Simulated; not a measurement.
# LuSb: a single-point run

The task is a single-point run on LuSb. The structure is shown as the input types it.

Method: density functional or hybrid calculation with the settings of its input, plane waves (as first typed).

2 further runs of the same task are left out: 1 for a known fault of the program, 1 that didn't finish.

## Step 1: The structure to begin with

The structure is cubic, space group Fm-3m (No. 225). Conventional cell: a = 6.079 Å, b = 6.079 Å, c = 6.079 Å, α = 90.00°, β = 90.00°, γ = 90.00°. Lu (site symmetry m-3m) is surrounded by 6 Sb at 3.04 Å. Around Sb (site symmetry m-3m) lie 6 Lu at 3.04 Å.

The input asks for a charge of +0.1 e on the cell.

Coordinates:

```cif
data_structure
_symmetry_space_group_name_H-M 'P 1'
_symmetry_Int_Tables_number 1
_cell_length_a 4.2984
_cell_length_b 4.2984
_cell_length_c 4.2984
_cell_angle_alpha 60.000
_cell_angle_beta 60.000
_cell_angle_gamma 60.000
_cell_volume 56.16
loop_
_atom_site_label
_atom_site_type_symbol
_atom_site_fract_x
_atom_site_fract_y
_atom_site_fract_z
_atom_site_occupancy
Lu1 Lu 0.00000 0.00000 0.00000 1
Sb1 Sb 0.50000 0.50000 0.50000 1
```

## Step 2: Input and run

input.yaml

```yaml
crystal:
  lattice:
    - [0.0, 3.0394228672, 3.0394228672]
    - [3.0394228672, 0.0, 3.0394228672]
    - [3.0394228672, 3.0394228672, 0.0]
  atoms:
    - { symbol: Lu, position: [0.0, 0.0, 0.0] }
    - { symbol: Sb, position: [0.5, 0.5, 0.5] }
kpoints:
  mp_grid: { grid: [6, 6, 6] }
hamiltonian:
  xc: pbesol
scf:
  occupations: { method: fermi_dirac, width: 0.02 }
  n_extra_bands: 4
  max_iter: 58
output:
  forces: true
  stress: true
  eigenvalues: true
total_charge: 0.1
```

Launch:

```
$ dft run input.yaml --threads 4 --pin off --max-ram 3686MiB --backend cpu --events-out ev --progress --plain --runs-dir out
```

Log:

```text
Warning: RAYON_NUM_THREADS=4 ignored (pool sized by the plan → 4); use --threads N
scf.n_extra_bands = 4 over 20 filled bands (N_el = 39.9): the run solves 24 bands
Engine: dft, x86_64-unknown-linux-gnu
Pseudopotentials: kind: paw
Pseudopotential: Lu, paw, valence charge 25, recommended cutoff 420 eV (normal), Lu.paw
Pseudopotential: Sb, paw, valence charge 15, recommended cutoff 420 eV (normal), Sb.paw
Functional definition: PBEsol
  exchange = pbesol_x
  correlation = pbesol_c
Crystal: 2 atoms, lattice volume = 56.157 Å³
Basis set: ecut = 420 eV, 1067 PW (Γ), exchange–correlation on 60×60×60 points (8 copies of the dense FFT grid, shifted against one another)
Bands: 24, of which v1, the nominal top of the filled ones, is band 20 counted from 1 (19 counted from 0)
Symmetry: 48 space group operations
Space group: Fm-3m (ITA 225), of the structure as read, at distance tolerance 3.8e-5 Å
k-points: 16 of 216
Non-local potential: Lu, projectors of the file, l = 0: 3, l = 1: 2, l = 2: 2, l = 3: 3
Non-local potential: Sb, projectors of the file, l = 0: 2, l = 1: 2, l = 2: 2, l = 3: 2
PAW form: soft (Blöchl's): semilocal exchange-correlation on the pseudo side does not see the compensation charge
PAW frozen core: Lu, regenerated for the run's functional, and the local potential with it (the file was generated under x = pbe(κ = 0.804, μ = 0.2195149727645171), c = pbe(β = 0.06672455060314922))
PAW frozen core: Sb, regenerated for the run's functional, and the local potential with it (the file was generated under x = pbe(κ = 0.804, μ = 0.2195149727645171), c = pbe(β = 0.06672455060314922))
PAW one-centre angular grid: Lu, 590 points (default); XC on 64 Gauss nodes
PAW one-centre angular grid: Sb, 590 points (default); XC on 64 Gauss nodes
Initial density: superposition of atomic densities (neutral atoms scaled as one to the charged cell's electrons: chi_scale 0, normalization atom), corrected by the library's trained network
Initial wavefunctions: pseudopotential atomic-orbital guess
Functional: x = pbesol(κ = 0.804, μ = 0.12345679012345678), c = pbesol(β = 0.046)
SCF iter   1: F=—  HF=-21022.829895 eV  |F-HF|=—  |Δ(HF+E_count)|=         —  Δρ=1.24e-2  dr2=8.28e-2  ethr=1.77e-3  ⟨swp⟩=5.8  Hψ=1858  notcnv=0
preconditioner: auto → none  [insulator: Δε(μ)=0.182 eV  Ē_g=17.590 eV  σ=0.020 eV  W_gap=0.90  n_scr=14 (ndim 8)  ℏωp=30.5 eV  f_vac=0.000  D(μ)=0.52/eV (n_scr^D=0)  ε∞_Penn≈4.0]
SCF iter   2: F=—  HF=-21022.803949 eV  |F-HF|=—  |Δ(HF+E_count)|=   2.59e-2  Δρ=3.05e-3  dr2=6.60e-3  ethr=2.08e-4  ⟨swp⟩=4.0  Hψ=1302  notcnv=0  defer=1
SCF iter   3: F=—  HF=-21022.791851 eV  |F-HF|=—  |Δ(HF+E_count)|=   1.21e-2  Δρ=2.16e-3  dr2=1.83e-3  ethr=1.65e-5  ⟨swp⟩=3.7  Hψ=1173  notcnv=0  defer=1
SCF iter   4: F=—  HF=-21022.791139 eV  |F-HF|=—  |Δ(HF+E_count)|=   7.12e-4  Δρ=3.49e-4  dr2=2.99e-5  ethr=4.58e-6  ⟨swp⟩=2.8  Hψ=867  notcnv=0  defer=1
SCF iter   5: F=—  HF=-21022.791329 eV  |F-HF|=—  |Δ(HF+E_count)|=   1.90e-4  Δρ=1.08e-4  dr2=1.11e-5  ethr=7.50e-8  ⟨swp⟩=3.0  Hψ=983  notcnv=0  defer=1
SCF iter   6: F=—  HF=-21022.791332 eV  |F-HF|=—  |Δ(HF+E_count)|=   2.29e-6  Δρ=6.91e-5  dr2=4.31e-6  ethr=2.78e-8  ⟨swp⟩=3.0  Hψ=843  notcnv=0  defer=1
SCF iter   7: F=—  HF=-21022.791329 eV  |F-HF|=—  |Δ(HF+E_count)|=   2.42e-6  Δρ=1.28e-5  dr2=6.64e-8  ethr=2.51e-10  ⟨swp⟩=8.0  Hψ=2837  notcnv=0
SCF iter   8: F=-21022.791329 eV  HF=-21022.791329 eV  |F-HF|=6.16e-9  |Δ(HF+E_count)|=   6.84e-8  Δρ=1.53e-6  dr2=4.75e-10  ethr=1.66e-10  ⟨swp⟩=5.8  Hψ=1714  notcnv=0
SCF 1 converged in 8 iterations: F = -21022.791329 eV  dr2 = 4.75e-10
SCF converged after 8 iterations
Free energy (F): -21022.791329 eV
Harris-Foulkes:  -21022.791329 eV  (|F-HF|=6.16e-9)
Internal energy: -21022.790542 eV  (E = F + TS)
E sigma→0 (E₀):  -21022.790936 eV
Entropy (-TS):   -0.000787 eV (-0.394 meV/atom)
Fermi energy:    11.931965 eV
--- Per-component energies (eV) ---
  E_band       = -174.917184
  E_kinetic    = 625.441552
  E_local      = -8559.265713  (includes V_loc(G=0)·N_el)
  E_nonlocal   = 946.817594
  E_hartree    = 3656.068578
  E_xc         = -353.471150
  E_vxc        = -353.567124  (∫ρ·V_xc dr)
  E_paw        = -11756.102338  (= ΣΔE_a)
  E_vpaw       = -146.480507  (= ΣTr[D̂ρ^β])
  E_aug_tail   = 0.000033  (compensation charges beyond the density's cutoff)
  E_ewald      = -5583.803122
  E_core_change = 1.524025  (= ΣΔE_core)
  E_smearing   = -0.000787  (= −TS)
  E_closure    = -0.000000  (closes the sum)
  E_deformation_potential = 1.847013  (in the stress; not in F)
  Σ components = -21022.791329   (vs F -21022.791329, Δ=0.00e0)
--- Forces (eV/Å), atoms counted from 1 ---
  atom   1  Lu    -0.00000000    -0.00000000     0.00000000
  atom   2  Sb     0.00000000    -0.00000000     0.00000000
  max |Σ_I F_I| component: 4.88e-29 eV/Å
--- Stress (GPa, compression-positive) ---
       -1.411508       0.000000       0.000000
        0.000000      -1.411508       0.000000
        0.000000       0.000000      -1.411508
  P = ⅓ Tr σ = -1.4115 GPa (-14.115 kbar)
--- Band table (eV; the first three rows and the last of 16) ---
  k-point 0: bands = ["-44.3322", "-15.8216", "-15.8216", "-15.7864", "-15.7864", "-15.7864", "-14.9844", "-14.9844", "-14.9844", "1.8320", "6.8861", "6.8861", "6.8861", "6.8970", "6.9264", "6.9264", "6.9264", "13.0739", "13.0739", "13.0739", "13.4507", "13.4507", "13.4507", "14.1771"]
  k-point 1: bands = ["-44.3319", "-15.8377", "-15.8377", "-15.7877", "-15.7857", "-15.7857", "-14.9977", "-14.9673", "-14.9673", "2.1476", "6.8839", "6.8940", "6.8940", "6.9001", "6.9220", "6.9220", "6.9266", "10.8432", "11.8090", "11.8090", "13.8876", "13.8876", "13.9473", "15.7878"]
  k-point 2: bands = ["-44.3313", "-15.8684", "-15.8684", "-15.7906", "-15.7837", "-15.7837", "-15.0238", "-14.9349", "-14.9349", "2.9548", "6.8881", "6.9068", "6.9100", "6.9100", "6.9158", "6.9158", "6.9271", "8.5209", "10.7742", "10.7742", "14.3512", "14.7676", "14.7676", "17.3809"]
  k-point 15: bands = ["-44.3307", "-15.8517", "-15.8207", "-15.7877", "-15.7830", "-15.7793", "-15.0260", "-15.0111", "-14.9698", "3.4979", "6.8977", "6.9015", "6.9087", "6.9149", "6.9165", "6.9166", "6.9285", "9.1699", "9.8920", "9.9997", "13.6932", "14.4977", "15.6419", "16.2576"]
```

Wall time 1 s (4 threads of Intel Xeon Platinum 8488C (Sapphire Rapids), shared host); peak memory 0.42 GiB.

## Step 3: A second look at the input

The run converged and reported no error. That alone doesn't make the input a sound one.

The suspect setting: total_charge is 0.1. The net charge is not the one intended, so the run treats another number of electrons.

The test: delete total_charge (the default then holds).

## Step 4: A check with that setting changed

Level of this run: DFT, PBEsol, plane waves, PAW.

Besides the cure, the input differs in scf.max_iter.

Changes to input.yaml since step 2:

```diff
@@ -15,3 +15,2 @@
   n_extra_bands: 4
-  max_iter: 58
 output:
@@ -20,2 +19 @@
   eigenvalues: true
-total_charge: 0.1
```

Launch:

```
$ dft run input.yaml --threads 4 --pin off --max-ram 3686MiB --backend cpu --events-out ev --progress --plain --runs-dir out
```

Excerpt of the output:

```text
[...]
Basis set: ecut = 420 eV, 1067 PW (Γ), exchange–correlation on 60×60×60 points (8 copies of the dense FFT grid, shifted against one another)
[...]
k-points: 16 of 216
[...]
SCF iter   1: F=—  HF=-21021.598165 eV  |F-HF|=—  |Δ(HF+E_count)|=         —  Δρ=2.38e-3  dr2=1.91e-3  ethr=1.77e-3  ⟨swp⟩=5.8  Hψ=1871  notcnv=0
preconditioner: auto → none  [insulator: Δε(μ)=0.079 eV  Ē_g=17.253 eV  σ=0.020 eV  W_gap=0.75  n_scr=14 (ndim 8)  ℏωp=30.5 eV  f_vac=0.000  D(μ)=0.82/eV (n_scr^D=0)  ε∞_Penn≈4.1]
SCF iter   2: F=—  HF=-21021.594360 eV  |F-HF|=—  |Δ(HF+E_count)|=   3.80e-3  Δρ=7.90e-4  dr2=1.93e-4  ethr=4.77e-6  ⟨swp⟩=3.0  Hψ=1249  notcnv=0  defer=1
[...]
SCF iter   6: F=—  HF=-21021.594295 eV  |F-HF|=—  |Δ(HF+E_count)|=   1.09e-7  Δρ=1.62e-5  dr2=8.53e-8  ethr=2.50e-10  ⟨swp⟩=7.5  Hψ=2611  notcnv=0
SCF iter   7: F=-21021.594295 eV  HF=-21021.594295 eV  |F-HF|=2.86e-8  |Δ(HF+E_count)|=   5.84e-8  Δρ=2.11e-6  dr2=1.55e-9  ethr=2.13e-10  ⟨swp⟩=5.5  Hψ=1606  notcnv=0
[...]
SCF converged after 7 iterations
Free energy (F): -21021.594295 eV
[...]
E sigma→0 (E₀):  -21021.593769 eV
[...]
Fermi energy:    12.006776 eV
[...]
  P = ⅓ Tr σ = -2.3800 GPa (-23.800 kbar)
[...]
```

Wall time 0.85 s (4 threads of Intel Xeon Platinum 8488C (Sapphire Rapids), shared host); peak memory 0.42 GiB.

```csv
run,ending,energy change,pressure (GPa),gap (eV),force (eV/Å),cycles,time
first try,converged,not comparable,-1.4,0.00,0.00,8,1 s
second try,converged,-,-2.4,0.00,0.00,7,0.85 s
```

## Step 5: What came out

```
                           quantity                      value
                          first try    converged, 8 SCF cycles
                 fault in the input               wrong charge
                         second try    converged, 7 SCF cycles
energy (zero set by the potentials)             -21021.5943 eV
                           pressure                  -2.38 GPa
                    gap on the mesh  none (metal on this mesh)
                      largest force                 0.000 eV/Å
```

In words: Both runs converge, but their results differ; on mending, the pressure goes from -1.4 to -2.4 GPa. Only the second answers the question as it was meant.
